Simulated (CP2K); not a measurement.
**SnH2ClO2 (SMILES [OH][Sn]([OH])[Cl]) at PM3**

Aim: the vertical doublet–quartet gap of SnH2ClO2 at PM3, from 2 runs. 

The calculation is run with CP2K 2026.2.

4 further runs of the same task are left out: 2 that didn't finish, 2 set aside as unsound or not needed. Runs told in other sessions of the task aren't counted.

### Step 1. Starting point

SnH2ClO2: 6 atoms, total charge 0, spin state doublet. As SMILES, `[OH][Sn]([OH])[Cl]`. The shape is that of a PBE0-D4/def2-TZVP optimisation. This is one conformer, not always the lowest.

Bond lengths: O1–Sn2 1.969 Å, Sn2–O3 1.960 Å, Sn2–Cl4 2.349 Å, O1–H5 0.962 Å, O3–H6 0.964 Å. Angles: O1–Sn2–O3 101.9°, O1–Sn2–Cl4 109.1°, O3–Sn2–Cl4 108.0°, Sn2–O1–H5 114.3°, Sn2–O3–H6 110.7°.

### Step 2. The energy at PM3

The input, gas.inp:

```
&GLOBAL
   PROJECT gas
   RUN_TYPE ENERGY
   PRINT_LEVEL MEDIUM
&END GLOBAL
&FORCE_EVAL
   METHOD QS
   &DFT
      MULTIPLICITY 2
      SPIN_POLARIZED T
      # Quickstep
      &QS
         METHOD PM3
         EPS_DEFAULT 1.0E-10
         &SE
            &COULOMB
               CUTOFF [angstrom] 50
               RC_RANGE [angstrom] 0
            &END COULOMB
            &EXCHANGE
               CUTOFF [angstrom] 50
               RC_RANGE [angstrom] 0
            &END EXCHANGE
         &END SE
      &END QS
      &POISSON
         PERIODIC NONE
         POISSON_SOLVER ANALYTIC
      &END POISSON
      &SCF
         SCF_GUESS ATOMIC
         EPS_SCF 1.0E-06
         MAX_SCF 40
         &OT
            MINIMIZER DIIS
            PRECONDITIONER FULL_ALL
         &END OT
         &OUTER_SCF
            EPS_SCF 1.0E-06
            MAX_SCF 8
         &END OUTER_SCF
      &END SCF
      &PRINT
         &MOMENTS
            PERIODIC F
            REFERENCE COM
            MAX_MOMENT 1
         &END MOMENTS
         &MO_CUBES
            NLUMO 3
            NHOMO -1
            WRITE_CUBE F
         &END MO_CUBES
         &HIRSHFELD OFF
         &END HIRSHFELD
      &END PRINT
   &END DFT
   &SUBSYS
      # box in angstrom
      &CELL
         ABC 14.7 15.5 14.7
         PERIODIC NONE
      &END CELL
      &COORD
         O     -0.447400     1.400500    -0.158300
         Sn     0.371800    -0.318200    -0.659700
         O      1.256500    -0.847900     1.007700
         Cl    -1.328200    -1.877100    -1.106600
         H     -1.182700     1.666400    -0.718500
         H      1.372100    -0.087800     1.589200
      &END COORD
      &TOPOLOGY
         &CENTER_COORDINATES
         &END CENTER_COORDINATES
      &END TOPOLOGY
   &END SUBSYS
&END FORCE_EVAL
```

The run is started by

```
OMP_NUM_THREADS=1 cp2k.psmp -i gas.inp > gas.out 2>&1
```

The log of the run:

```text
CP2K| version string:                                       CP2K version 2026.2
[...]
 GLOBAL| Method name                                                        CP2K
[...]
 GLOBAL| Run type                                                         ENERGY
[...]
                             - Atoms:                                          6
[...]
                             - Spherical basis functions:                     18
[...]
 Number of electrons:                                                         13
[...]
     1 OT DIIS     0.15E+00    0.0     0.21452999       -33.6818924366 -3.37E+01
[...]
     7 OT DIIS     0.15E+00    0.0     0.00000076       -37.4180466383 -1.62E-09
  *** SCF run converged in     7 steps ***
  Core-core repulsion energy [eV]:                           1249.56352414385856
  Core Hamiltonian energy [eV]:                             -1655.04189469510766
  Two-electron integral energy [eV]:                        -1225.43691937024596
  Electronic energy [eV]:                                   -2267.76035438023064
  Total energy [eV]:                                        -1018.19683023637208
  Atomic reference energy [eV]:                              1012.98595307999847
  Heat of formation [kcal/mol]:                              -120.16569143140879
[...]
 SE_DIPOLE| Moment [Debye]         -2.36401640      -3.02192966       1.78223951
 SE_DIPOLE| Derivative [a.u.]       0.00000000       0.00000000       0.00000000
 *** WARNING in qs_scf_post_se.F:140 :: Printing of MO cube files not ***
 *** implemented for Semi-Empirical method.                           ***
 ENERGY| Total FORCE_EVAL ( QS ) energy [hartree]            -37.418046638265636
[...]
```

It took 0.94 s on 1 thread of Arm Neoverse V1, shared host; peak memory 0.12 GiB.

### Step 3. The quartet at the same level

The input, molecule.inp:

```
&GLOBAL
   PROJECT_NAME molecule
   RUN_TYPE ENERGY
   PRINT_LEVEL MEDIUM
&END GLOBAL

&FORCE_EVAL
   METHOD QUICKSTEP
   &DFT
      CHARGE 0
      MULTIPLICITY 4
      UNRESTRICTED_KOHN_SHAM T
      &QS
         METHOD PM3
         EPS_DEFAULT 1.0E-10
         &SE
            &COULOMB
               CUTOFF [angstrom] 50
               RC_RANGE [angstrom] 0
            &END COULOMB
            &EXCHANGE
               CUTOFF [angstrom] 50
               RC_RANGE [angstrom] 0
            &END EXCHANGE
         &END SE
      &END QS
      &POISSON
         PERIODIC NONE
         POISSON_SOLVER ANALYTIC
      &END POISSON
      &SCF
         SCF_GUESS ATOMIC
         EPS_SCF 1.0E-06
         MAX_SCF 40
         &OT ON
            MINIMIZER DIIS
            PRECONDITIONER FULL_ALL
         &END OT
         &OUTER_SCF
            EPS_SCF 1.0E-06
            MAX_SCF 8
         &END OUTER_SCF
      &END SCF
      &PRINT
         &MOMENTS
            PERIODIC F
            REFERENCE COM
            MAX_MOMENT 1
         &END MOMENTS
         &MO_CUBES
            NLUMO 3
            NHOMO -1
            WRITE_CUBE F
         &END MO_CUBES
         &HIRSHFELD OFF
         &END HIRSHFELD
      &END PRINT
   &END DFT
   &SUBSYS
      &CELL
         ABC [angstrom] 14.7 15.5 14.7
         PERIODIC NONE
      &END CELL
      &COORD
         O     -0.447400     1.400500    -0.158300
         Sn     0.371800    -0.318200    -0.659700
         O      1.256500    -0.847900     1.007700
         Cl    -1.328200    -1.877100    -1.106600
         H     -1.182700     1.666400    -0.718500
         H      1.372100    -0.087800     1.589200
      &END COORD
      &TOPOLOGY
         &CENTER_COORDINATES
         &END CENTER_COORDINATES
      &END TOPOLOGY
   &END SUBSYS
&END FORCE_EVAL
```

The run is started by

```
OMP_NUM_THREADS=1 cp2k.psmp molecule.inp > molecule.out
```

The log of the run:

```text
CP2K| version string:                                       CP2K version 2026.2
[...]
 GLOBAL| Method name                                                        CP2K
[...]
 GLOBAL| Run type                                                         ENERGY
[...]
                             - Atoms:                                          6
[...]
                             - Spherical basis functions:                     18
[...]
 Number of electrons:                                                         14
[...]
     1 OT DIIS     0.15E+00    0.0     0.26663450       -33.4870362169 -3.35E+01
[...]
    11 OT DIIS     0.15E+00    0.0     0.00000068       -37.2639255916 -4.60E-10
  *** SCF run converged in    11 steps ***
  Core-core repulsion energy [eV]:                           1249.56352414385856
  Core Hamiltonian energy [eV]:                             -1611.85052366643868
  Two-electron integral energy [eV]:                        -1303.43196750364086
  Electronic energy [eV]:                                   -2263.56650741825888
  Total energy [eV]:                                        -1014.00298327440044
  Atomic reference energy [eV]:                              1012.98595307999847
  Heat of formation [kcal/mol]:                               -23.45327530269003
[...]
 SE_DIPOLE| Moment [Debye]          0.15821930      -5.55235878       0.50993663
 SE_DIPOLE| Derivative [a.u.]       0.00000000       0.00000000       0.00000000
 *** WARNING in qs_scf_post_se.F:140 :: Printing of MO cube files not ***
 *** implemented for Semi-Empirical method.                           ***
 ENERGY| Total FORCE_EVAL ( QS ) energy [hartree]            -37.263925591571379
[...]
```

Run time: 1 s. Hardware: 1 thread of Arm Neoverse V1, shared host; peak memory 0.12 GiB.

### Step 4. What came out

Level: PM3.

| quantity | value |
| --- | --- |
| doublet: total energy | -37.41805 Eh |
| doublet: dipole moment | 4.23 D |
| doublet: heat of formation | -120.2 kcal/mol |
| quartet: total energy | -37.26393 Eh |
| quartet: dipole moment | 5.58 D |
| quartet: heat of formation | -23.5 kcal/mol |
| vertical energy of the quartet above the doublet | 4.194 eV |

At this shape the quartet lies 4.19 eV (405 kJ/mol) above the doublet.
